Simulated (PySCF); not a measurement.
# TMS (C4H12Si): NMR shifts in solvents

Aim: compute the NMR shifts of TMS (C4H12Si) (`C[Si](C)(C)C`), and see what a dielectric continuum does where one was used.

The runs use PySCF 2.14.0, with density-fitted response routines of our own; the level of theory stands in each step. All values are computed, except where a source is named. Atoms count from 0, in the outputs and in this text.

**1. Starting geometry**

17 atoms, charge 0, multiplicity 1; geometry from: GFN2-xTB.

Bonds of the start (Å): C0–Si1 1.91, Si1–C2 1.91, Si1–C3 1.91, Si1–C4 1.91, C0–H5 1.09, C0–H6 1.09, C0–H7 1.09, C2–H8 1.09, C2–H9 1.09, C2–H10 1.09, C3–H11 1.09, C3–H12 1.09, C3–H13 1.09, C4–H14 1.09, C4–H15 1.09, C4–H16 1.09.

**2. Shielding tensors: HSE06/pcSseg-1 in acetone**

Job settings and geometry (Å):

```
{"job": {"kind": "nmr", "xc": "HSE06", "basis": "pcSseg-1", "solvent": "acetone", "pop": false}, "charge": 0, "multiplicity": 1}
C     -0.406572    -1.213421    -1.419378
Si    -0.001168    -0.000673    -0.001754
C      0.008130     1.785545    -0.675355
C     -1.319794    -0.154927     1.370252
C      1.716091    -0.415535     0.721562
H     -1.379676    -1.003559    -1.853159
H     -0.418731    -2.241638    -1.070248
H      0.327027    -1.147965    -2.217335
H      0.242457     2.501867     0.106393
H     -0.958122     2.057909    -1.089187
H      0.746490     1.907664    -1.462097
H     -2.312057     0.075313     0.994143
H     -1.350945    -1.160472     1.779082
H     -1.116988     0.525824     2.191677
H      1.746276    -1.426357     1.117085
H      2.493128    -0.336762    -0.032799
H      1.977455     0.259220     1.531210
```

Method: GIAO HSE06/pcSseg-1 NMR shielding, non-relativistic, IEF-PCM acetone.

Launch:

```
$ OMP_NUM_THREADS=1 python probes_run.py task.json out
```

One launch serves the whole session: the jobs run in the order shown.

What it wrote:

```text
coarse grid: 13408 points
cycle   1  E = -448.7266419929  dE = -9.577e-03  |g| = 6.154e-01  |ddm| = 3.434e+00
cycle   2  E = -448.6966842619  dE =  2.996e-02  |g| = 6.958e-01  |ddm| = 1.041e+00
cycle   3  E = -448.8251078137  dE = -1.284e-01  |g| = 1.084e-02  |ddm| = 5.845e-01
cycle   4  E = -448.8251338391  dE = -2.603e-05  |g| = 5.831e-03  |ddm| = 1.976e-02
cycle   5  E = -448.8251422380  dE = -8.399e-06  |g| = 4.029e-04  |ddm| = 7.669e-03
final grid: 121224 points
cycle   6  E = -448.8589685995  dE = -3.258e-05  |g| = 7.393e-03  |ddm| = 2.248e-02
cycle   7  E = -448.8589635684  dE =  5.031e-06  |g| = 8.476e-03  |ddm| = 1.188e-02
cycle   8  E = -448.8589817339  dE = -1.817e-05  |g| = 2.076e-04  |ddm| = 6.395e-03
cycle   9  E = -448.8589817377  dE = -3.748e-09  |g| = 2.818e-05  |ddm| = 1.196e-04
cycle  10  E = -448.8589817378  dE = -1.392e-10  |g| = 6.400e-06  |ddm| = 2.190e-05
converged SCF energy = -448.8589817378

GIAO shielding tensors (ppm)
atom      isotropic    diamagn.    paramagn.     s11        s22        s33       span
  0 C      187.160     254.873     -67.714    183.954    184.035    193.490      9.536
  1 Si     346.168     880.652    -534.484    345.847    346.146    346.511      0.664
  2 C      187.126     254.885     -67.759    183.893    184.000    193.483      9.590
  3 C      187.128     254.871     -67.743    183.918    183.966    193.501      9.583
  4 C      187.129     254.880     -67.750    183.885    184.002    193.501      9.615
  5 H       31.691      31.670       0.020     27.394     29.088     38.590     11.196
  6 H       31.688      31.667       0.021     27.389     29.081     38.595     11.206
  7 H       31.691      31.675       0.016     27.396     29.091     38.586     11.189
  8 H       31.695      31.691       0.004     27.401     29.096     38.589     11.188
  9 H       31.693      31.682       0.011     27.402     29.086     38.590     11.188
 10 H       31.696      31.687       0.009     27.404     29.093     38.592     11.188
 11 H       31.695      31.680       0.015     27.400     29.085     38.600     11.201
 12 H       31.692      31.678       0.014     27.398     29.083     38.595     11.197
 13 H       31.693      31.689       0.004     27.404     29.097     38.578     11.174
 14 H       31.694      31.685       0.009     27.404     29.085     38.593     11.189
 15 H       31.695      31.685       0.010     27.400     29.089     38.596     11.196
 16 H       31.697      31.694       0.002     27.405     29.098     38.586     11.181
```

It took 15 s on 1 thread, shared host.

The references, computed at this level on geometries of the same kind, shield at (ppm): 1H TMS 31.69, 13C TMS 187.1, 29Si TMS 346.2. Their shielding less the atom's gives the shift. The references are single molecules in the same continuum. This molecule is itself the reference for 13C, 1H, 29Si, where its shift is zero by definition. Atoms listed in one row are averaged.

```csv
atoms,environment,σ (ppm),δ (ppm)
"C0, C2, C3, C4",methyl carbon bonded to Si,187.1,0.0
"H5, H6, H7, H8, H9 and 7 more",hydrogen on a methyl carbon bonded to Si,31.69,0.00
Si1,silicon bonded to 4 C,346.2,0.0
```

**3. NMR shieldings: revPBE/pcSseg-1 in acetone**

Settings changed since step 2:

```diff
@@ -1,2 +1,2 @@
-{"job": {"kind": "nmr", "xc": "HSE06", "basis": "pcSseg-1", "solvent": "acetone", "pop": false}, "charge": 0, "multiplicity": 1}
+{"job": {"kind": "nmr", "xc": "revPBE", "basis": "pcSseg-1", "solvent": "acetone", "pop": false}, "charge": 0, "multiplicity": 1}
 C     -0.406572    -1.213421    -1.419378
```

With the program's defaults for keys left out, this is: GIAO revPBE/pcSseg-1 NMR shielding, non-relativistic, IEF-PCM acetone.

What it wrote:

```text
coarse grid: 13408 points
cycle   1  E = -448.8370634263  dE = -3.867e-02  |g| = 8.037e-01  |ddm| = 3.511e+00
cycle   2  E = -448.6451736420  dE =  1.919e-01  |g| = 1.142e+00  |ddm| = 1.715e+00
cycle   3  E = -449.0069568539  dE = -3.618e-01  |g| = 2.364e-02  |ddm| = 1.096e+00
cycle   4  E = -449.0070660321  dE = -1.092e-04  |g| = 1.463e-02  |ddm| = 4.624e-02
cycle   5  E = -449.0071295080  dE = -6.348e-05  |g| = 8.141e-04  |ddm| = 1.953e-02
cycle   6  E = -449.0071295491  dE = -4.114e-08  |g| = 2.832e-04  |ddm| = 7.606e-04
final grid: 121224 points
cycle   7  E = -449.0419267931  dE = -3.452e-05  |g| = 1.366e-02  |ddm| = 3.185e-02
cycle   8  E = -449.0418724981  dE =  5.430e-05  |g| = 1.981e-02  |ddm| = 2.758e-02
cycle   9  E = -449.0419742860  dE = -1.018e-04  |g| = 6.444e-04  |ddm| = 1.637e-02
cycle  10  E = -449.0419743186  dE = -3.261e-08  |g| = 1.052e-04  |ddm| = 4.597e-04
cycle  11  E = -449.0419743213  dE = -2.662e-09  |g| = 3.849e-05  |ddm| = 1.801e-04
cycle  12  E = -449.0419743217  dE = -3.901e-10  |g| = 1.275e-05  |ddm| = 4.579e-05
converged SCF energy = -449.0419743217

GIAO shielding tensors (ppm)
atom      isotropic    diamagn.    paramagn.     s11        s22        s33       span
  0 C      183.587     253.567     -69.980    180.188    180.273    190.301     10.113
  1 Si     336.203     881.431    -545.228    335.883    336.184    336.542      0.658
  2 C      183.555     253.579     -70.024    180.128    180.237    190.299     10.170
  3 C      183.560     253.564     -70.005    180.159    180.203    190.317     10.158
  4 C      183.559     253.571     -70.013    180.121    180.241    190.315     10.195
  5 H       31.742      31.696       0.046     27.683     29.265     38.278     10.596
  6 H       31.740      31.694       0.047     27.678     29.258     38.284     10.605
  7 H       31.743      31.701       0.042     27.685     29.268     38.274     10.589
  8 H       31.747      31.717       0.030     27.690     29.273     38.278     10.588
  9 H       31.745      31.708       0.037     27.691     29.264     38.279     10.587
 10 H       31.748      31.713       0.035     27.692     29.270     38.281     10.588
 11 H       31.747      31.706       0.041     27.688     29.263     38.289     10.600
 12 H       31.744      31.704       0.040     27.687     29.261     38.284     10.596
 13 H       31.744      31.714       0.030     27.692     29.274     38.267     10.575
 14 H       31.746      31.711       0.035     27.693     29.262     38.282     10.589
 15 H       31.747      31.711       0.036     27.689     29.266     38.285     10.596
 16 H       31.748      31.720       0.028     27.693     29.275     38.275     10.582
```

Run time: 10 s. Hardware: 1 thread, shared host.

Key values: δ C0 0.0, Si1 0.0, H5 0.00 ppm (means over like atoms).

**4. NMR shieldings: OLYP/pcSseg-1 in acetone**

Settings changed since step 3:

```diff
@@ -1,2 +1,2 @@
-{"job": {"kind": "nmr", "xc": "revPBE", "basis": "pcSseg-1", "solvent": "acetone", "pop": false}, "charge": 0, "multiplicity": 1}
+{"job": {"kind": "nmr", "xc": "OLYP", "basis": "pcSseg-1", "solvent": "acetone", "pop": false}, "charge": 0, "multiplicity": 1}
 C     -0.406572    -1.213421    -1.419378
```

With the program's defaults for keys left out, this is: GIAO OLYP/pcSseg-1 NMR shielding, non-relativistic, IEF-PCM acetone.

What it wrote:

```text
coarse grid: 13408 points
cycle   1  E = -448.8735773637  dE = -5.261e-02  |g| = 7.894e-01  |ddm| = 3.508e+00
cycle   2  E = -448.6820661851  dE =  1.915e-01  |g| = 1.127e+00  |ddm| = 1.839e+00
cycle   3  E = -449.0424412820  dE = -3.604e-01  |g| = 2.434e-02  |ddm| = 1.180e+00
cycle   4  E = -449.0425463414  dE = -1.051e-04  |g| = 1.616e-02  |ddm| = 5.183e-02
cycle   5  E = -449.0426257119  dE = -7.937e-05  |g| = 1.694e-03  |ddm| = 2.255e-02
cycle   6  E = -449.0426260228  dE = -3.110e-07  |g| = 3.640e-04  |ddm| = 1.812e-03
final grid: 121224 points
cycle   7  E = -449.0646831170  dE = -6.946e-05  |g| = 1.278e-02  |ddm| = 3.495e-02
cycle   8  E = -449.0646481227  dE =  3.499e-05  |g| = 1.638e-02  |ddm| = 2.665e-02
cycle   9  E = -449.0647187178  dE = -7.060e-05  |g| = 1.641e-03  |ddm| = 1.589e-02
cycle  10  E = -449.0647191192  dE = -4.014e-07  |g| = 1.614e-04  |ddm| = 1.090e-03
cycle  11  E = -449.0647191256  dE = -6.469e-09  |g| = 4.911e-05  |ddm| = 2.585e-04
cycle  12  E = -449.0647191263  dE = -6.755e-10  |g| = 1.517e-05  |ddm| = 6.182e-05
converged SCF energy = -449.0647191263

GIAO shielding tensors (ppm)
atom      isotropic    diamagn.    paramagn.     s11        s22        s33       span
  0 C      184.163     252.822     -68.660    180.671    180.756    191.062     10.391
  1 Si     344.328     881.183    -536.855    344.015    344.309    344.661      0.646
  2 C      184.132     252.835     -68.703    180.614    180.718    191.064     10.450
  3 C      184.137     252.820     -68.683    180.647    180.683    191.081     10.434
  4 C      184.135     252.826     -68.691    180.606    180.722    191.078     10.472
  5 H       31.720      31.637       0.083     27.703     29.248     38.208     10.505
  6 H       31.718      31.635       0.083     27.700     29.241     38.214     10.514
  7 H       31.721      31.641       0.079     27.706     29.251     38.205     10.498
  8 H       31.725      31.658       0.067     27.711     29.256     38.208     10.497
  9 H       31.723      31.649       0.074     27.712     29.246     38.209     10.496
 10 H       31.726      31.654       0.072     27.713     29.253     38.211     10.497
 11 H       31.725      31.647       0.078     27.710     29.246     38.219     10.509
 12 H       31.722      31.646       0.076     27.709     29.244     38.214     10.505
 13 H       31.722      31.655       0.067     27.712     29.257     38.197     10.484
 14 H       31.724      31.652       0.071     27.714     29.245     38.212     10.497
 15 H       31.725      31.651       0.073     27.710     29.249     38.215     10.504
 16 H       31.726      31.660       0.066     27.714     29.258     38.205     10.492
```

Wall time 10 s (1 thread, shared host).

This run: δ C0 0.0, Si1 0.0, H5 0.00 ppm (means over like atoms).

**5. Nuclear shieldings: HCTH407/pcSseg-1 in acetone**

Settings changed since step 4:

```diff
@@ -1,2 +1,2 @@
-{"job": {"kind": "nmr", "xc": "OLYP", "basis": "pcSseg-1", "solvent": "acetone", "pop": false}, "charge": 0, "multiplicity": 1}
+{"job": {"kind": "nmr", "xc": "HCTH407", "basis": "pcSseg-1", "solvent": "acetone", "pop": false}, "charge": 0, "multiplicity": 1}
 C     -0.406572    -1.213421    -1.419378
```

Method: GIAO HCTH407/pcSseg-1 NMR shielding, non-relativistic, IEF-PCM acetone.

What it wrote:

```text
coarse grid: 13408 points
cycle   1  E = -449.0116978103  dE = -6.155e-02  |g| = 7.956e-01  |ddm| = 3.515e+00
cycle   2  E = -448.8366014743  dE =  1.751e-01  |g| = 1.109e+00  |ddm| = 1.708e+00
cycle   3  E = -449.1838414844  dE = -3.472e-01  |g| = 2.459e-02  |ddm| = 1.076e+00
cycle   4  E = -449.1839648322  dE = -1.233e-04  |g| = 1.474e-02  |ddm| = 5.299e-02
cycle   5  E = -449.1840314364  dE = -6.660e-05  |g| = 2.068e-03  |ddm| = 2.108e-02
cycle   6  E = -449.1840318901  dE = -4.538e-07  |g| = 3.043e-04  |ddm| = 2.320e-03
final grid: 121224 points
cycle   7  E = -449.2073812535  dE = -8.883e-05  |g| = 8.310e-03  |ddm| = 3.824e-02
cycle   8  E = -449.2073667699  dE =  1.448e-05  |g| = 1.077e-02  |ddm| = 1.771e-02
cycle   9  E = -449.2073974655  dE = -3.070e-05  |g| = 1.008e-03  |ddm| = 9.914e-03
cycle  10  E = -449.2073976020  dE = -1.365e-07  |g| = 1.136e-04  |ddm| = 6.621e-04
cycle  11  E = -449.2073976044  dE = -2.383e-09  |g| = 4.905e-05  |ddm| = 1.673e-04
cycle  12  E = -449.2073976051  dE = -6.917e-10  |g| = 1.025e-05  |ddm| = 6.020e-05
converged SCF energy = -449.2073976051

GIAO shielding tensors (ppm)
atom      isotropic    diamagn.    paramagn.     s11        s22        s33       span
  0 C      184.503     253.127     -68.625    180.827    180.913    191.767     10.939
  1 Si     343.184     881.572    -538.388    342.874    343.161    343.516      0.643
  2 C      184.468     253.139     -68.671    180.765    180.873    191.767     11.002
  3 C      184.473     253.123     -68.650    180.798    180.837    191.785     10.986
  4 C      184.471     253.131     -68.659    180.757    180.876    191.781     11.024
  5 H       31.647      31.593       0.055     27.609     29.157     38.175     10.566
  6 H       31.646      31.590       0.056     27.605     29.151     38.181     10.575
  7 H       31.648      31.597       0.051     27.612     29.160     38.172     10.560
  8 H       31.652      31.614       0.038     27.617     29.165     38.175     10.558
  9 H       31.650      31.604       0.045     27.618     29.156     38.175     10.557
 10 H       31.653      31.610       0.043     27.619     29.162     38.177     10.558
 11 H       31.652      31.602       0.050     27.615     29.155     38.186     10.570
 12 H       31.649      31.601       0.048     27.614     29.154     38.181     10.566
 13 H       31.649      31.611       0.039     27.618     29.167     38.163     10.545
 14 H       31.651      31.608       0.043     27.620     29.155     38.179     10.558
 15 H       31.652      31.607       0.045     27.616     29.159     38.181     10.566
 16 H       31.653      31.617       0.036     27.620     29.168     38.172     10.552
```

Run time: 9.9 s. Hardware: 1 thread, shared host.

Key values: δ C0 0.0, Si1 0.0, H5 0.00 ppm (means over like atoms).

**6. NMR shieldings: wB97X/pcSseg-1 in acetone**

Settings changed since step 5:

```diff
@@ -1,2 +1,2 @@
-{"job": {"kind": "nmr", "xc": "HCTH407", "basis": "pcSseg-1", "solvent": "acetone", "pop": false}, "charge": 0, "multiplicity": 1}
+{"job": {"kind": "nmr", "xc": "wB97X", "basis": "pcSseg-1", "solvent": "acetone", "pop": false}, "charge": 0, "multiplicity": 1}
 C     -0.406572    -1.213421    -1.419378
```

With the program's defaults for keys left out, this is: GIAO wB97X/pcSseg-1 NMR shielding, non-relativistic, IEF-PCM acetone.

What it wrote:

```text
coarse grid: 13408 points
cycle   1  E = -449.0454393958  dE =  1.788e-01  |g| = 3.254e-01  |ddm| = 3.332e+00
cycle   2  E = -449.0668472863  dE = -2.141e-02  |g| = 1.843e-01  |ddm| = 3.966e-01
cycle   3  E = -449.0749784359  dE = -8.131e-03  |g| = 2.326e-02  |ddm| = 1.397e-01
cycle   4  E = -449.0751782473  dE = -1.998e-04  |g| = 1.603e-03  |ddm| = 4.801e-02
cycle   5  E = -449.0751795580  dE = -1.311e-06  |g| = 4.377e-04  |ddm| = 6.176e-03
final grid: 121224 points
cycle   6  E = -449.1117366001  dE = -1.122e-04  |g| = 3.171e-03  |ddm| = 2.636e-02
cycle   7  E = -449.1117389867  dE = -2.387e-06  |g| = 1.094e-03  |ddm| = 4.051e-03
cycle   8  E = -449.1117392133  dE = -2.266e-07  |g| = 3.857e-04  |ddm| = 1.152e-03
cycle   9  E = -449.1117392587  dE = -4.542e-08  |g| = 9.045e-05  |ddm| = 5.705e-04
cycle  10  E = -449.1117392614  dE = -2.674e-09  |g| = 1.828e-05  |ddm| = 1.459e-04
cycle  11  E = -449.1117392616  dE = -1.983e-10  |g| = 5.667e-06  |ddm| = 6.640e-05
converged SCF energy = -449.1117392616

GIAO shielding tensors (ppm)
atom      isotropic    diamagn.    paramagn.     s11        s22        s33       span
  0 C      190.498     255.141     -64.643    187.686    187.758    196.049      8.364
  1 Si     356.905     880.092    -523.186    356.605    356.875    357.236      0.631
  2 C      190.460     255.154     -64.693    187.618    187.723    196.040      8.422
  3 C      190.462     255.138     -64.676    187.636    187.692    196.057      8.421
  4 C      190.462     255.149     -64.687    187.610    187.720    196.056      8.446
  5 H       31.783      31.800      -0.017     27.417     29.138     38.793     11.376
  6 H       31.781      31.796      -0.015     27.412     29.131     38.799     11.387
  7 H       31.783      31.804      -0.021     27.419     29.141     38.789     11.370
  8 H       31.788      31.821      -0.034     27.425     29.146     38.792     11.367
  9 H       31.785      31.811      -0.026     27.426     29.137     38.794     11.368
 10 H       31.788      31.817      -0.029     27.427     29.143     38.795     11.369
 11 H       31.787      31.810      -0.022     27.423     29.136     38.803     11.381
 12 H       31.784      31.806      -0.022     27.421     29.134     38.797     11.376
 13 H       31.785      31.819      -0.034     27.427     29.148     38.781     11.353
 14 H       31.786      31.815      -0.029     27.428     29.135     38.796     11.368
 15 H       31.787      31.814      -0.027     27.423     29.139     38.800     11.377
 16 H       31.789      31.825      -0.037     27.429     29.149     38.789     11.360
```

Run time: 15 s. Hardware: 1 thread, shared host.

In short: δ C0 0.0, Si1 0.0, H5 0.00 ppm (means over like atoms).

**7. Nuclear shieldings: X3LYP/pcSseg-1 in acetone**

Settings changed since step 6:

```diff
@@ -1,2 +1,2 @@
-{"job": {"kind": "nmr", "xc": "wB97X", "basis": "pcSseg-1", "solvent": "acetone", "pop": false}, "charge": 0, "multiplicity": 1}
+{"job": {"kind": "nmr", "xc": "X3LYP", "basis": "pcSseg-1", "solvent": "acetone", "pop": false}, "charge": 0, "multiplicity": 1}
 C     -0.406572    -1.213421    -1.419378
```

Level: GIAO X3LYP/pcSseg-1 NMR shielding, non-relativistic, IEF-PCM acetone.

What it wrote:

```text
coarse grid: 13408 points
cycle   1  E = -448.9069828015  dE =  1.086e-02  |g| = 6.472e-01  |ddm| = 3.440e+00
cycle   2  E = -448.8745637599  dE =  3.242e-02  |g| = 7.291e-01  |ddm| = 1.069e+00
cycle   3  E = -449.0140937650  dE = -1.395e-01  |g| = 1.053e-02  |ddm| = 5.956e-01
cycle   4  E = -449.0141211878  dE = -2.742e-05  |g| = 6.286e-03  |ddm| = 2.355e-02
cycle   5  E = -449.0141320919  dE = -1.090e-05  |g| = 2.975e-04  |ddm| = 8.325e-03
cycle   6  E = -449.0141321083  dE = -1.644e-08  |g| = 7.119e-05  |ddm| = 4.555e-04
final grid: 121224 points
cycle   7  E = -449.0503312942  dE = -2.555e-05  |g| = 6.874e-03  |ddm| = 1.743e-02
cycle   8  E = -449.0503274948  dE =  3.799e-06  |g| = 7.886e-03  |ddm| = 1.190e-02
cycle   9  E = -449.0503433759  dE = -1.588e-05  |g| = 2.423e-04  |ddm| = 6.183e-03
cycle  10  E = -449.0503433834  dE = -7.524e-09  |g| = 6.493e-05  |ddm| = 2.725e-04
cycle  11  E = -449.0503433843  dE = -9.117e-10  |g| = 1.416e-05  |ddm| = 9.566e-05
converged SCF energy = -449.0503433843

GIAO shielding tensors (ppm)
atom      isotropic    diamagn.    paramagn.     s11        s22        s33       span
  0 C      183.069     253.335     -70.266    179.631    179.718    189.858     10.227
  1 Si     335.033     880.444    -545.411    334.716    335.010    335.373      0.657
  2 C      183.034     253.350     -70.316    179.568    179.679    189.855     10.287
  3 C      183.037     253.335     -70.298    179.595    179.643    189.871     10.276
  4 C      183.036     253.343     -70.306    179.559    179.680    189.870     10.311
  5 H       31.788      31.697       0.091     27.683     29.288     38.394     10.710
  6 H       31.786      31.694       0.092     27.679     29.281     38.399     10.720
  7 H       31.789      31.702       0.087     27.686     29.291     38.389     10.703
  8 H       31.793      31.719       0.074     27.691     29.296     38.393     10.702
  9 H       31.791      31.709       0.082     27.692     29.286     38.394     10.702
 10 H       31.794      31.715       0.079     27.693     29.293     38.395     10.702
 11 H       31.793      31.707       0.086     27.689     29.286     38.404     10.715
 12 H       31.790      31.705       0.084     27.688     29.283     38.398     10.711
 13 H       31.790      31.716       0.074     27.693     29.297     38.381     10.688
 14 H       31.792      31.713       0.079     27.694     29.285     38.397     10.703
 15 H       31.793      31.712       0.081     27.690     29.289     38.400     10.710
 16 H       31.794      31.722       0.072     27.694     29.298     38.390     10.696
```

Run time: 12 s. Hardware: 1 thread, shared host.

In short: δ C0 0.0, Si1 0.0, H5 0.00 ppm (means over like atoms).

[end of part 1 of 2]
